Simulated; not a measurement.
# MoRu2: a trial structure relaxed, part 4 of 4

Aim: relax MoRu2 from this start, B2Ru type (Pmmn, No. 59), and see where it ends.

DFT PBE, scalar-relativistic, plane waves, PAW.

### Step 5. Relaxing again on a mesh for the new cell

Input file input.yaml:

```yaml
crystal:
  lattice:
    - [4.2250320913, 0.0, 0.0]
    - [0.0, 5.9057462006, 0.0]
    - [0.0, 0.0, 4.0763019954]
  atoms:
    - { symbol: Mo, position: [0.0, 0.0, 0.7792338486] }
    - { symbol: Mo, position: [0.5, 0.5, 0.2207661514] }
    - { symbol: Ru, position: [0.0, 0.7436354994, 0.264245579] }
    - { symbol: Ru, position: [0.0, 0.2563645006, 0.264245579] }
    - { symbol: Ru, position: [0.5, 0.2436354994, 0.735754421] }
    - { symbol: Ru, position: [0.5, 0.7563645006, 0.735754421] }
basis:
  ecutwfc: 420
kpoints:
  mp_grid: { grid: [10, 6, 10] }
hamiltonian:
  xc: pbe
scf:
  occupations: { method: gaussian, width: 0.1 }
output:
  forces: true
  stress: true
  eigenvalues: true
  write_density: true
  write_potential: true
  elf: true
  volumetric_format: npy
relax:
  adjacent_minimum: "off"
  f_tol: 0.01
  max_steps: 80
  cell: { stress_tol: 0.05 }
```

Command:

```bash
$ dft run input.yaml --threads 1 --pin off --max-ram 2560MiB --backend cpu --events-out ev --progress --plain --runs-dir out
```

Standard output:

```text
Warning: RAYON_NUM_THREADS=1 ignored (pool sized by the plan → 1); use --threads N
Engine: dft, x86_64-unknown-linux-gnu
Pseudopotentials: kind: paw
Pseudopotential: Mo, paw, valence charge 14, recommended cutoff 420 eV (normal), Mo.paw
Pseudopotential: Ru, paw, valence charge 16, recommended cutoff 420 eV (normal), Ru.paw
Functional definition: PBE
  parameter kappa = 0.804
  parameter beta = 0.06672455060314922
  exchange = pbe_x(kappa = kappa, mu = beta*pi^2/3)
  correlation = pbe_c(beta = beta)
Crystal: 6 atoms, lattice volume = 101.712 Å³
Basis set: ecut = 420 eV, 1961 PW (Γ), exchange–correlation on 60×80×60 points (8 copies of the dense FFT grid, shifted against one another)
Bands: 56, of which v1, the nominal top of the filled ones, is band 46 counted from 1 (45 counted from 0)
Symmetry: 8 space group operations
Space group: Pmmn (ITA 59), of the structure as read, at distance tolerance 4.7e-5 Å
k-points: 144 of 600
Non-local potential: Mo, projectors of the file, l = 0: 3, l = 1: 2, l = 2: 2, l = 3: 1
Non-local potential: Ru, projectors of the file, l = 0: 3, l = 1: 2, l = 2: 2, l = 3: 1
PAW form: soft (Blöchl's): semilocal exchange-correlation on the pseudo side does not see the compensation charge
PAW one-centre angular grid: Mo, 590 points (default); XC on 64 Gauss nodes
PAW one-centre angular grid: Ru, 590 points (default); XC on 64 Gauss nodes
Initial density: superposition of atomic densities (neutral atoms: chi_scale 0, normalization atom), corrected by the library's trained network
Initial wavefunctions: pseudopotential atomic-orbital guess
Functional: x = pbe(κ = 0.804, μ = 0.2195149727645171), c = pbe(β = 0.06672455060314922)
SCF iter   1: F=—  HF=-33423.446281 eV  |F-HF|=—  |Δ(HF+E_count)|=         —  Δρ=5.38e-3  dr2=1.86e-2  ethr=1.77e-3  ⟨swp⟩=5.2  Hψ=26843  notcnv=0
preconditioner: auto → Kerker (q_TF=auto, 2.683 Å⁻¹)  [metal: Δε(μ)=0.004 eV  Ē_g=4.292 eV  σ=0.100 eV  W_gap=0.02  n_scr=36 (ndim 8)  ℏωp=24.4 eV  f_vac=0.009  D(μ)=7.35/eV (n_scr^D=90)]
SCF iter   2: F=—  HF=-33423.445940 eV  |F-HF|=—  |Δ(HF+E_count)|=   3.41e-4  Δρ=2.81e-3  dr2=6.30e-3  ethr=2.02e-5  ⟨swp⟩=2.0  Hψ=10924  notcnv=0
SCF iter   3: F=—  HF=-33423.445520 eV  |F-HF|=—  |Δ(HF+E_count)|=   4.20e-4  Δρ=4.95e-4  dr2=3.66e-4  ethr=6.85e-6  ⟨swp⟩=2.0  Hψ=10757  notcnv=0
SCF iter   4: F=—  HF=-33423.445483 eV  |F-HF|=—  |Δ(HF+E_count)|=   3.72e-5  Δρ=1.59e-4  dr2=4.35e-5  ethr=3.98e-7  ⟨swp⟩=2.3  Hψ=12943  notcnv=0
SCF iter   5: F=—  HF=-33423.445583 eV  |F-HF|=—  |Δ(HF+E_count)|=   1.00e-4  Δρ=6.28e-5  dr2=4.83e-6  ethr=4.73e-8  ⟨swp⟩=2.0  Hψ=11457  notcnv=0
SCF iter   6: F=—  HF=-33423.445586 eV  |F-HF|=—  |Δ(HF+E_count)|=   3.42e-6  Δρ=1.96e-5  dr2=4.66e-7  ethr=5.25e-9  ⟨swp⟩=2.0  Hψ=11306  notcnv=0
SCF iter   7: F=-33423.445587 eV  HF=-33423.445587 eV  |F-HF|=3.66e-8  |Δ(HF+E_count)|=   2.02e-7  Δρ=5.83e-6  dr2=3.90e-8  ethr=1.09e-10  ⟨swp⟩=12.0  Hψ=52662  notcnv=0
SCF 1 converged in 7 iterations: F = -33423.445587 eV  dr2 = 3.90e-8
relax step   1: F+E_penalty+E_count = -33423.44558666 eV  Δ(F+E_penalty+E_count) = +0.000e0 eV  max|allowed force component| = 7.324e-3 eV/Å  Δτ_max = 0.0000 Å  P = -0.006 GPa  Ω = 101.712 Å³  (7 SCF iters, dr2 threshold 1.00e-7 eV, accepted)
Basis set: ecut = 420 eV, 1953 PW (Γ), exchange–correlation on 60×80×60 points (8 copies of the dense FFT grid, shifted against one another)
Initial density: handed on by an earlier stage of this run
Initial wavefunctions: those handed on with the density
iter 1 solved again at ethr=9.38e-8 eV; its pass at ethr=3.10e-3 eV (dr2=8.63e-5 eV) is discarded
SCF iter   1: F=—  HF=-33423.445624 eV  |F-HF|=—  |Δ(HF+E_count)|=         —  Δρ=4.46e-4  dr2=8.00e-5  ethr=9.38e-8  ⟨swp⟩=2.9  Hψ=30389  notcnv=0
preconditioner: auto → Kerker (q_TF=auto, 2.683 Å⁻¹)  [metal: Δε(μ)=0.003 eV  Ē_g=4.300 eV  σ=0.100 eV  W_gap=0.02  n_scr=36 (ndim 8)  ℏωp=24.4 eV  f_vac=0.008  D(μ)=7.38/eV (n_scr^D=90)]
SCF iter   2: F=—  HF=-33423.445717 eV  |F-HF|=—  |Δ(HF+E_count)|=   9.24e-5  Δρ=2.54e-4  dr2=2.82e-5  ethr=8.70e-8  ⟨swp⟩=1.0  Hψ=8064  notcnv=0
SCF iter   3: F=—  HF=-33423.445704 eV  |F-HF|=—  |Δ(HF+E_count)|=   1.25e-5  Δρ=2.51e-5  dr2=3.84e-7  ethr=3.06e-8  ⟨swp⟩=2.2  Hψ=11427  notcnv=0
SCF iter   4: F=—  HF=-33423.445705 eV  |F-HF|=—  |Δ(HF+E_count)|=   7.22e-7  Δρ=4.88e-6  dr2=1.37e-8  ethr=4.17e-10  ⟨swp⟩=2.1  Hψ=14105  notcnv=0
iter 5 did not close the SCF: its close was put off for the readings that it lacked (scf_convergence_deferred on its scf_iter line)
SCF iter   5: F=-33423.445705 eV  HF=-33423.445705 eV  |F-HF|=4.37e-10  |Δ(HF+E_count)|=   5.28e-9  Δρ=1.10e-6  dr2=1.01e-9  ethr=1.48e-11  ⟨swp⟩=2.2  Hψ=12497  notcnv=0
SCF iter   6: F=-33423.445705 eV  HF=-33423.445705 eV  |F-HF|=4.37e-11  |Δ(HF+E_count)|=  5.24e-10  Δρ=3.39e-7  dr2=1.08e-10  ethr=1.10e-12  ⟨swp⟩=4.7  Hψ=41890  notcnv=0
SCF 2 converged in 6 iterations: F = -33423.445705 eV  dr2 = 1.08e-10
relax step   2: F+E_penalty+E_count = -33423.44570502 eV  Δ(F+E_penalty+E_count) = -1.184e-4 eV  max|allowed force component| = 1.292e-2 eV/Å  Δτ_max = 0.0023 Å  P = +0.005 GPa  Ω = 101.712 Å³  energy of the carried Pulay correction = -6.943e-7 eV  (6 SCF iters, dr2 threshold 7.77e-9 eV, accepted)
Crystal: 6 atoms, lattice volume = 101.723 Å³
iter 1 solved again at ethr=9.02e-7 eV; its pass at ethr=3.10e-3 eV (dr2=8.29e-4 eV) is discarded
SCF iter   1: F=—  HF=-33423.446005 eV  |F-HF|=—  |Δ(HF+E_count)|=         —  Δρ=1.31e-3  dr2=7.37e-4  ethr=9.02e-7  ⟨swp⟩=3.0  Hψ=32038  notcnv=0
preconditioner: auto → Kerker (q_TF=auto, 2.683 Å⁻¹)  [metal: Δε(μ)=0.002 eV  Ē_g=4.298 eV  σ=0.100 eV  W_gap=0.01  n_scr=36 (ndim 8)  ℏωp=24.4 eV  f_vac=0.008  D(μ)=7.47/eV (n_scr^D=90)]
SCF iter   2: F=—  HF=-33423.445912 eV  |F-HF|=—  |Δ(HF+E_count)|=   9.33e-5  Δρ=7.50e-4  dr2=2.60e-4  ethr=8.02e-7  ⟨swp⟩=1.0  Hψ=8064  notcnv=0
SCF iter   3: F=—  HF=-33423.445867 eV  |F-HF|=—  |Δ(HF+E_count)|=   4.54e-5  Δρ=7.50e-5  dr2=3.05e-6  ethr=2.83e-7  ⟨swp⟩=2.0  Hψ=10925  notcnv=0
SCF iter   4: F=—  HF=-33423.445964 eV  |F-HF|=—  |Δ(HF+E_count)|=   9.71e-5  Δρ=1.42e-5  dr2=1.20e-7  ethr=3.31e-9  ⟨swp⟩=2.0  Hψ=13999  notcnv=0
iter 5 did not close the SCF: its close was put off for the readings that it lacked (scf_convergence_deferred on its scf_iter line)
SCF iter   5: F=-33423.445964 eV  HF=-33423.445964 eV  |F-HF|=5.00e-9  |Δ(HF+E_count)|=   5.26e-8  Δρ=3.53e-6  dr2=1.03e-8  ethr=1.30e-10  ⟨swp⟩=2.2  Hψ=12887  notcnv=0
SCF iter   6: F=-33423.445964 eV  HF=-33423.445964 eV  |F-HF|=2.91e-10  |Δ(HF+E_count)|=   6.15e-9  Δρ=1.03e-6  dr2=8.39e-10  ethr=1.12e-11  ⟨swp⟩=5.4  Hψ=45806  notcnv=0
SCF 3 converged in 6 iterations: F = -33423.445964 eV  dr2 = 8.39e-10
relax step   3: F+E_penalty+E_count = -33423.44596388 eV  Δ(F+E_penalty+E_count) = -2.589e-4 eV  max|allowed force component| = 2.474e-2 eV/Å  Δτ_max = 0.0060 Å  P = +0.010 GPa  Ω = 101.723 Å³  energy of the carried Pulay correction = -5.863e-6 eV  (6 SCF iters, dr2 threshold 2.45e-8 eV, accepted)
Crystal: 6 atoms, lattice volume = 102.037 Å³
Basis set: ecut = 420 eV, 1945 PW (Γ), exchange–correlation on 60×80×60 points (8 copies of the dense FFT grid, shifted against one another)
iter 1 solved again at ethr=3.22e-5 eV; its pass at ethr=3.10e-3 eV (dr2=2.96e-2 eV) is discarded
SCF iter   1: F=—  HF=-33423.452621 eV  |F-HF|=—  |Δ(HF+E_count)|=         —  Δρ=8.00e-3  dr2=3.05e-2  ethr=3.22e-5  ⟨swp⟩=1.7  Hψ=29502  notcnv=0
preconditioner: auto → Kerker (q_TF=auto, 2.682 Å⁻¹)  [metal: Δε(μ)=0.006 eV  Ē_g=4.282 eV  σ=0.100 eV  W_gap=0.03  n_scr=36 (ndim 8)  ℏωp=24.4 eV  f_vac=0.009  D(μ)=7.74/eV (n_scr^D=94)]
SCF iter   2: F=—  HF=-33423.448750 eV  |F-HF|=—  |Δ(HF+E_count)|=   3.87e-3  Δρ=4.72e-3  dr2=1.14e-2  ethr=3.22e-5  ⟨swp⟩=1.0  Hψ=8064  notcnv=0
SCF iter   3: F=—  HF=-33423.446675 eV  |F-HF|=—  |Δ(HF+E_count)|=   2.08e-3  Δρ=4.97e-4  dr2=1.21e-4  ethr=1.24e-5  ⟨swp⟩=2.3  Hψ=12165  notcnv=0
SCF iter   4: F=—  HF=-33423.446698 eV  |F-HF|=—  |Δ(HF+E_count)|=   2.30e-5  Δρ=1.07e-4  dr2=8.04e-6  ethr=1.31e-7  ⟨swp⟩=2.1  Hψ=14520  notcnv=0
Step cancelled. What follows is not a result of the run: it is the report of the last solve that finished, which converged after 6 SCF iterations.
Free energy (F): -33423.445964 eV
Harris-Foulkes:  -33423.445964 eV  (|F-HF|=2.91e-10)
Internal energy: -33423.408602 eV  (E = F + TS)
E sigma→0 (E₀):  -33423.427283 eV
Entropy (-TS):   -0.037362 eV (-6.227 meV/atom)
Fermi energy:    18.034373 eV
--- Per-component energies (eV) ---
  E_band       = -713.971593
  E_kinetic    = 2940.992971
  E_local      = -8431.051461  (includes V_loc(G=0)·N_el)
  E_nonlocal   = 1664.793310
  E_hartree    = 2850.734223
  E_xc         = -1125.517198
  E_vxc        = -1409.799613  (∫ρ·V_xc dr)
  E_paw        = -20248.868457  (= ΣΔE_a)
  E_vpaw       = -1180.374025  (= ΣTr[D̂ρ^β])
  E_aug_tail   = -0.000587  (compensation charges beyond the density's cutoff)
  E_ewald      = -11074.491404
  E_smearing   = -0.037362  (= −TS)
  E_closure    = -0.000000  (closes the sum)
  Σ components = -33423.445964   (vs F -33423.445964, Δ=0.00e0)
--- Forces (eV/Å), atoms counted from 1 ---
  atom   1  Mo     0.00000000     0.00000000    -0.02474014
  atom   2  Mo     0.00000000     0.00000000     0.02474014
  atom   3  Ru     0.00000000    -0.01076091     0.01062897
  atom   4  Ru    -0.00000000     0.01076091     0.01062897
  atom   5  Ru    -0.00000000    -0.01076091    -0.01062897
  atom   6  Ru     0.00000000     0.01076091    -0.01062897
  max |Σ_I F_I| component: 5.42e-18 eV/Å
--- Stress (GPa, compression-positive) ---
       -0.132975       0.000000       0.000000
        0.000000      -0.047039       0.000000
        0.000000       0.000000       0.039284
  P = ⅓ Tr σ = -0.0469 GPa (-0.469 kbar)
--- Band table (eV; the first three rows and the last of 144) ---
  k-point 0: bands = ["-54.2857", "-54.2642", "-54.2425", "-54.2237", "-43.0328", "-43.0236", "-24.4580", "-24.4422", "-24.4162", "-24.3870", "-24.3824", "-24.3574", "-24.2335", "-24.2093", "-24.1928", "-24.1556", "-24.1540", "-24.1432", "-17.1623", "-17.1260", "-17.1234", "-17.1166", "-17.0868", "-17.0784", "11.7124", "13.2679", "13.2714", "13.3194", "13.4807", "14.5179", "14.6774", "14.7176", "14.9057", "15.0706", "15.2339", "15.2630", "15.5156", "15.6873", "16.0376", "16.0544", "16.8720", "17.0086", "17.7726", "18.2376", "19.1428", "19.2314", "19.3201", "19.3561", "19.3792", "19.4132", "19.7973", "20.3152", "20.3257", "20.9145", "21.0538", "21.1529"]
  k-point 1: bands = ["-54.2847", "-54.2633", "-54.2434", "-54.2246", "-43.0328", "-43.0241", "-24.4556", "-24.4366", "-24.4144", "-24.3846", "-24.3774", "-24.3582", "-24.2343", "-24.2115", "-24.1985", "-24.1607", "-24.1584", "-24.1441", "-17.1585", "-17.1241", "-17.1241", "-17.1158", "-17.0889", "-17.0794", "11.8288", "13.3228", "13.3417", "13.3662", "13.5154", "14.3856", "14.6159", "14.8497", "15.0762", "15.0847", "15.1016", "15.1908", "15.7362", "15.7533", "15.9737", "15.9857", "16.6305", "17.2073", "17.9193", "18.1408", "18.7704", "18.9207", "19.1465", "19.2455", "19.3517", "19.6856", "19.7297", "20.2155", "20.3077", "20.9208", "20.9247", "21.3534"]
  k-point 2: bands = ["-54.2818", "-54.2607", "-54.2460", "-54.2271", "-43.0328", "-43.0253", "-24.4507", "-24.4203", "-24.4101", "-24.3768", "-24.3630", "-24.3572", "-24.2391", "-24.2187", "-24.2149", "-24.1754", "-24.1678", "-24.1468", "-17.1483", "-17.1258", "-17.1194", "-17.1133", "-17.0947", "-17.0822", "12.1643", "13.4384", "13.5056", "13.5162", "13.6763", "14.3345", "14.5361", "14.7844", "14.8511", "15.1854", "15.3671", "15.4300", "15.5013", "15.8291", "16.1366", "16.1824", "16.2224", "17.5116", "17.7753", "17.8891", "18.2951", "18.6702", "18.7112", "18.8443", "19.2551", "19.5426", "19.9649", "20.1233", "20.2845", "20.5252", "20.6306", "20.9510"]
  k-point 143: bands = ["-54.2558", "-54.2558", "-54.2509", "-54.2509", "-43.0327", "-43.0327", "-24.4605", "-24.4605", "-24.4069", "-24.4069", "-24.3250", "-24.3250", "-24.2864", "-24.2864", "-24.1507", "-24.1507", "-24.1495", "-24.1495", "-17.1199", "-17.1199", "-17.1154", "-17.1154", "-17.0896", "-17.0896", "13.6086", "13.6086", "13.8378", "13.8378", "13.9321", "13.9321", "14.6450", "14.6450", "15.1100", "15.1100", "16.0125", "16.0125", "16.2807", "16.2807", "16.3692", "16.3692", "16.5661", "16.5661", "17.1191", "17.1191", "17.5983", "17.5983", "18.6489", "18.6489", "19.8567", "19.8567", "19.9923", "19.9923", "20.9831", "20.9831", "21.2646", "21.2646"]
End of that report.
Error: SIGTERM received: cancelled by the caller after 4 completed SCF iterations
```

Wall time 5.2 min (1 thread of an x86-64 CPU, shared host).

The run hit its time limit, so its numbers aren't used.

### Step 6. Results

What follows sums up all 4 parts. Changes of volume or cell count from the first structure of part 1.

Formation energies count from the elements, computed with the same settings in runs not shown here.

```
                          quantity                                                                      value
                              cell  a = 4.225 Å, b = 5.906 Å, c = 4.076 Å, α = 90.00°, β = 90.00°, γ = 90.00°
                       space group                                                              Pmmn (No. 59)
                            volume                                                              16.95 Å³/atom
                   gap on the mesh                                                               none (metal)
formation energy from the elements                                                             +0.564 eV/atom
```

The space group stayed Pmmn, and from the first guess the volume went from 14.15 to 16.95 Å³/atom. The formation energy of +0.56 eV/atom is positive, so the elements lie lower than this structure; another structure of the compound can lie lower.
